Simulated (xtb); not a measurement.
# A workflow on SiN2H4Cl2 (Si(NH2)2Cl2)

Aim: an optimisation with harmonic vibrations (singlet SiN2H4Cl2, GFN0-xTB), then an optimisation with harmonic vibrations (singlet [PHF3]+, GFN0-xTB), then an optimisation with harmonic vibrations (singlet [SiPN2H5Cl2F3]+, GFN0-xTB) of Cl2H4N2Si and its partners. 

Program for the calculation: xtb 6.7.1 later snapshot.

## 1. The structure to begin with

SiN2H4Cl2: 9 atoms, total charge 0, spin state singlet. As SMILES, `N[Si](N)(Cl)Cl`. The shape is that of a GFN2-xTB optimisation. This is one conformer, not always the lowest. The run starts from this shape.

Bond lengths: Si1–N2 1.722 Å, Si1–N5 1.712 Å, Si1–Cl8 2.028 Å, Si1–Cl9 2.012 Å, N2–H3 1.007 Å, N2–H4 1.007 Å, N5–H6 1.005 Å, N5–H7 1.005 Å. Some angles: N2–Si1–N5 114.1°, N2–Si1–Cl8 113.1°, N2–Si1–Cl9 105.0°, N5–Si1–Cl8 104.6°, N5–Si1–Cl9 108.4°, Cl8–Si1–Cl9 111.6°, Si1–N2–H3 120.0°, Si1–N2–H4 120.1°, Si1–N5–H6 120.7°, Si1–N5–H7 121.4°.

## 2. An optimisation with harmonic vibrations at GFN0-xTB (run 1)

The input, .CHRG:

```
0
```

The input, .UHF:

```
0
```

The input, mol.coord:

```
$coord
     -0.760992710387     -0.052836742445     -0.554199980569  si
     -0.663785198536     -0.278092096500      2.690025138405  n
     -0.011640712928      1.178641081190      3.726313150627  h
     -2.044664769584     -1.194420294331      3.626138768761  h
      2.151566576454      0.072848942104     -1.958077518553  n
      3.408914750735     -1.327967239558     -1.708444697490  h
      3.005647195740      1.729420657474     -2.319903379636  h
     -2.567419707439      3.092139960464     -1.791592646974  cl
     -2.517606526794     -3.219734268399     -1.710277731831  cl
$end
```

Started as:

```console
$ xtb mol.coord --gfn 0 --ohess tight > out.txt
```

Output:

```text
* xtb version 6.7.1
[...]
          :  # basis functions                  46          :
[...]
          :  # electrons                        32          :
[...]
 Zeroth order Hamiltonian       ...        0 min,  0.000 sec ( 16.273%)
[...]
   *** GEOMETRY OPTIMIZATION CONVERGED AFTER 23 ITERATIONS ***
[...]
         ::                     SUMMARY                     ::
         :::::::::::::::::::::::::::::::::::::::::::::::::::::
         :: total energy             -18.513141753682 Eh    ::
         :: gradient norm              0.000341249158 Eh/a0 ::
         :: HOMO-LUMO gap              6.597286849450 eV    ::
         ::.................................................::
         :: H0 energy                -18.411825007725 Eh    ::
         :: repulsion energy           0.132843110621 Eh    ::
         :: electrostat energy        -0.231149819021 Eh    ::
         :: -> Gsolv                   0.000000000000 Eh    ::
         ::    -> Gsasa                0.000000000000 Eh    ::
         ::    -> Gshift               0.000000000000 Eh    ::
         :: dispersion energy         -0.003010037558 Eh    ::
         :: short-range corr.          0.000000000000 Eh    ::
         :: add. restraining           0.000000000000 Eh    ::
         :: total charge              -0.000000000000 e     ::
         :::::::::::::::::::::::::::::::::::::::::::::::::::::
[...]
        16        2.0000           -0.4452562             -12.1160 (HOMO)
        17                         -0.2028103              -5.5188 (LUMO)
[...]
     #   Z          covCN         q      C6AA      α(0)
     1  14          3.250     0.905   148.209    24.353
     2   7          2.539    -1.184    61.214    11.711
     3   1          0.861     0.445     0.406     0.998
     4   1          0.861     0.450     0.398     0.988
     5   7          2.540    -1.152    59.252    11.522
     6   1          0.861     0.467     0.375     0.959
     7   1          0.861     0.444     0.407     0.999
     8  17          0.805    -0.202   103.397    15.543
     9  17          0.805    -0.173   102.470    15.473
[...]
 projected vibrational frequencies (cm⁻¹)
eigval :       -0.00    -0.00    -0.00     0.00     0.00     0.00
eigval :       94.96   124.61   144.36   163.70   183.91   186.80
eigval :      194.63   425.46   497.95   512.01   516.64   624.34
eigval :      632.44   645.33   662.41  1342.71  1352.54  3374.83
eigval :     3379.65  3430.58  3434.26
 reduced masses (amu)
    1:     13.58    2:     17.61    3:      6.33    4:     11.40    5:      7.70    6:     19.41
    7:      1.24    8:      2.85    9:      1.72   10:      2.03   11:      6.10   12:      4.16
[...]
         ::                  THERMODYNAMIC                  ::
         :::::::::::::::::::::::::::::::::::::::::::::::::::::
         :: total free energy         -18.496907826591 Eh   ::
         ::.................................................::
         :: total energy              -18.513141753682 Eh   ::
         :: zero point energy           0.049946781799 Eh   ::
         :: G(RRHO) w/o ZPVE           -0.033712854707 Eh   ::
         :: G(RRHO) contrib.            0.016233927092 Eh   ::
         :::::::::::::::::::::::::::::::::::::::::::::::::::::
[...]
          | TOTAL ENERGY              -18.513141753682 Eh   |
          | TOTAL ENTHALPY            -18.453462705965 Eh   |
          | TOTAL FREE ENERGY         -18.496907826591 Eh   |
          | GRADIENT NORM               0.000341249158 Eh/α |
[...]
```

Standard error:

```text
normal termination of xtb
```

It also wrote vibspectrum:

```text
$vibrational spectrum
#  mode     symmetry     wave number   IR intensity    selection rules
#                         cm**(-1)      (km*mol⁻¹)        IR
     1                      -0.00         0.00000          -
     2                      -0.00         0.00000          -
     3                      -0.00         0.00000          -
     4                       0.00         0.00000          -
     5                       0.00         0.00000          -
     6                       0.00         0.00000          -
     7        a             94.96        24.10236         YES
     8        a            124.61        12.38464         YES
     9        a            144.36        34.44050         YES
    10        a            163.70        19.96931         YES
    11        a            183.91         5.39636         YES
    12        a            186.80         5.22007         YES
    13        a            194.63         7.63854         YES
    14        a            425.46         3.58774         YES
    15        a            497.95       180.81492         YES
    16        a            512.01        91.13567         YES
    17        a            516.64       270.39760         YES
    18        a            624.34         2.82320         YES
    19        a            632.44         0.67535         YES
    20        a            645.33        14.25709         YES
    21        a            662.41         3.30680         YES
    22        a           1342.71        46.01040         YES
    23        a           1352.54        47.50133         YES
    24        a           3374.83       120.06821         YES
    25        a           3379.65       205.55770         YES
    26        a           3430.58         9.08684         YES
    27        a           3434.26        12.10233         YES
$end
```

Wall time 0.18 s (1 thread of Arm Neoverse V2, shared host).

## 3. [PHF3]+: an optimisation with harmonic vibrations at GFN0-xTB (run 2)

The input, input.inp:

```
$chrg 1
$spin 0
$end
```

The input, struc.tmol:

```
$coord
     -1.240850865213     -0.108942711085      2.507080752280  f
      0.131298171139      0.157414186181     -0.009807678587  p
      1.311753389409     -2.437198680191     -0.419689275018  f
     -2.002334904392      0.247686403155     -1.940843216297  f
      1.800115311796      2.141059699201     -0.136759479639  h
$end
```

Started as:

```console
$ xtb struc.tmol --ohess tight -I input.inp --gfn 0 --parallel 1 > out.txt 2> xtb.err
```

Output, cut to the lines that bear on the results:

```text
* xtb version 6.7.1
[...]
          :  # basis functions                  24          :
[...]
          :  # electrons                        26          :
[...]
 Zeroth order Hamiltonian       ...        0 min,  0.000 sec ( 20.768%)
[...]
   *** GEOMETRY OPTIMIZATION CONVERGED AFTER 8 ITERATIONS ***
[...]
         ::                     SUMMARY                     ::
         :::::::::::::::::::::::::::::::::::::::::::::::::::::
         :: total energy             -12.789385349890 Eh    ::
         :: gradient norm              0.000149463695 Eh/a0 ::
         :: HOMO-LUMO gap              6.955927281442 eV    ::
         ::.................................................::
         :: H0 energy                -14.345636187808 Eh    ::
         :: repulsion energy           0.084246512743 Eh    ::
         :: electrostat energy         1.472660999845 Eh    ::
         :: -> Gsolv                   0.000000000000 Eh    ::
         ::    -> Gsasa                0.000000000000 Eh    ::
         ::    -> Gshift               0.000000000000 Eh    ::
         :: dispersion energy         -0.000656674670 Eh    ::
         :: short-range corr.          0.000000000000 Eh    ::
         :: add. restraining           0.000000000000 Eh    ::
         :: total charge               1.000000000000 e     ::
         :::::::::::::::::::::::::::::::::::::::::::::::::::::
[...]
        13        2.0000           -0.4419805             -12.0269 (HOMO)
        14                         -0.1863549              -5.0710 (LUMO)
[...]
 projected vibrational frequencies (cm⁻¹)
eigval :       -0.00    -0.00    -0.00     0.00     0.00     0.00
eigval :      182.74   182.77   255.76   656.34   656.37   847.92
eigval :      907.74   907.89  2332.92
 reduced masses (amu)
    1:     12.30    2:     13.55    3:     19.10    4:     18.00    5:     17.12    6:     11.21
    7:     17.22    8:     17.22    9:     18.39   10:      1.09   11:      1.09   12:     18.97
   13:     16.88   14:     16.88   15:      1.03
 IR intensities (km·mol⁻¹)
[...]
          | TOTAL ENERGY              -12.789385349890 Eh   |
          | TOTAL ENTHALPY            -12.767731353452 Eh   |
          | TOTAL FREE ENERGY         -12.800653945699 Eh   |
          | GRADIENT NORM               0.000149463695 Eh/α |
[...]
```

Standard error:

```text
normal termination of xtb
```

Wall time 0.038 s (1 thread of Arm Neoverse V2, shared host).

## 4. [SiPN2H5Cl2F3]+: an optimisation with harmonic vibrations at GFN0-xTB (run 3)

The input, coord:

```
$coord
     -0.760992710387     -0.052836742445     -0.554199980569  si
     -0.663785198536     -0.278092096500      2.690025138405  n
     -0.011640712928      1.178641081190      3.726313150627  h
     -2.044664769584     -1.194420294331      3.626138768761  h
      2.151566576454      0.072848942104     -1.958077518553  n
      3.408914750735     -1.327967239558     -1.708444697490  h
      3.005647195740      1.729420657474     -2.319903379636  h
     -2.567419707439      3.092139960464     -1.791592646974  cl
     -2.517606526794     -3.219734268399     -1.710277731831  cl
      5.535177894380      3.479420432445     -7.126383983099  f
      3.747591466790      1.316534396504     -7.770516029939  p
      3.762028974382      1.255723009814    -10.649683856157  f
      5.233747680241     -1.036250217700     -7.032143341264  f
      1.389742386572      1.495944994776     -6.700798762572  h
$end
```

Started as:

```console
$ xtb coord --gfn0 -c 1 --ohess tight > coord.out 2> xtb.err
```

Output:

```text
* xtb version 6.7.1
   ID    Z sym.   atoms
    1   14 si     1
    2    7 n      2, 5
    3    1 h      3, 4, 6, 7, 14
    4   17 cl     8, 9
    5    9 f      10, 12, 13
    6   15 p      11

           -------------------------------------------------
          |                Calculation Setup                |
           -------------------------------------------------

          program call               : xtb coord --gfn0 -c 1 --ohess tight
          coordinate file            : coord
          omp threads                :                     1

[... 234 lines left out ...]
 * total energy  :   -31.4396675 Eh     change       -0.6010603E-03 Eh
[... 253 lines left out ...]
 * total energy  :   -31.4466325 Eh     change       -0.1133700E-03 Eh
[... 253 lines left out ...]
 * total energy  :   -31.4487397 Eh     change       -0.7537451E-04 Eh
[... 264 lines left out ...]
 * total energy  :   -31.4495765 Eh     change       -0.3364023E-04 Eh
[... 242 lines left out ...]
 * total energy  :   -31.4499528 Eh     change       -0.1883132E-04 Eh
[... 253 lines left out ...]
 * total energy  :   -31.4501610 Eh     change       -0.9909572E-05 Eh
[... 253 lines left out ...]
 * total energy  :   -31.4503362 Eh     change       -0.7882970E-05 Eh
[... 253 lines left out ...]
 * total energy  :   -31.4504941 Eh     change       -0.4766109E-05 Eh
[... 166 lines left out ...]
   *** FAILED TO CONVERGE GEOMETRY OPTIMIZATION IN 219 ITERATIONS ***
[... 314 lines left out ...]
         :: total energy              -31.450613703053 Eh   ::
[... 5 lines left out ...]
optimized geometry written to: xtbopt.coord

           -------------------------------------------------
          | TOTAL ENERGY              -31.450613703053 Eh   |
          | TOTAL ENTHALPY            -31.366826021868 Eh   |
          | TOTAL FREE ENERGY         -31.436199358038 Eh   |
          | GRADIENT NORM               0.000162006220 Eh/α |
          | HOMO-LUMO GAP               6.449265348428 eV   |
           -------------------------------------------------

------------------------------------------------------------------------
------------------------------------------------------------------------
 total:
 * wall-time:     0 d,  0 h,  0 min,  0.882 sec
 *  cpu-time:     0 d,  0 h,  0 min,  0.882 sec
 * ratio c/w:     1.000 speedup
 SCF:
 * wall-time:     0 d,  0 h,  0 min,  0.004 sec
 *  cpu-time:     0 d,  0 h,  0 min,  0.004 sec
 * ratio c/w:     1.000 speedup
 ANC optimizer:
 * wall-time:     0 d,  0 h,  0 min,  0.632 sec
 *  cpu-time:     0 d,  0 h,  0 min,  0.632 sec
 * ratio c/w:     1.000 speedup
 analytical hessian:
 * wall-time:     0 d,  0 h,  0 min,  0.237 sec
 *  cpu-time:     0 d,  0 h,  0 min,  0.237 sec
 * ratio c/w:     1.000 speedup
```

Standard error:

```text
normal termination of xtb
```

Wall time 0.9 s (1 thread of Arm Neoverse V2, shared host).

The run stopped without converging.

## 5. Summary of results

| quantity | value |
| --- | --- |
| run 1, GFN0-xTB: total energy at the end | -18.51314 Eh |
| run 1, GFN0-xTB: dipole moment | 2.43 D |
| run 1, GFN0-xTB: HOMO energy | -12.12 eV |
| run 1, GFN0-xTB: LUMO energy | -5.52 eV |
| run 1, GFN0-xTB: HOMO–LUMO gap | 6.60 eV |
| run 1, GFN0-xTB: dispersion energy | -7.90 kJ/mol |
| run 1, GFN0-xTB: mean polarisability (D4 model) | 82.5 bohr³ |
| run 1, GFN0-xTB: lowest harmonic wavenumber | 95 cm⁻¹ |
| run 1, GFN0-xTB: highest harmonic wavenumber | 3434 cm⁻¹ |
| run 1, GFN0-xTB: zero-point energy | 131.1 kJ/mol |
| [PHF3]+: total energy at the end | -12.78939 Eh |
| [PHF3]+: HOMO energy | -12.03 eV |
| [PHF3]+: LUMO energy | -5.07 eV |
| [PHF3]+: HOMO–LUMO gap | 6.96 eV |
| [PHF3]+: dispersion energy | -1.72 kJ/mol |
| [PHF3]+: mean polarisability (D4 model) | 32.9 bohr³ |
| [PHF3]+: lowest harmonic wavenumber | 183 cm⁻¹ |
| [PHF3]+: highest harmonic wavenumber | 2333 cm⁻¹ |
| [PHF3]+: zero-point energy | 41.5 kJ/mol |
| [SiPN2H5Cl2F3]+ | no result (not converged) |

**Reading.** All 21 modes (run 1, GFN0-xTB) are real, so the shape is a minimum at this level. All 9 modes ([PHF3]+) are real, so the shape is a minimum at this level. 
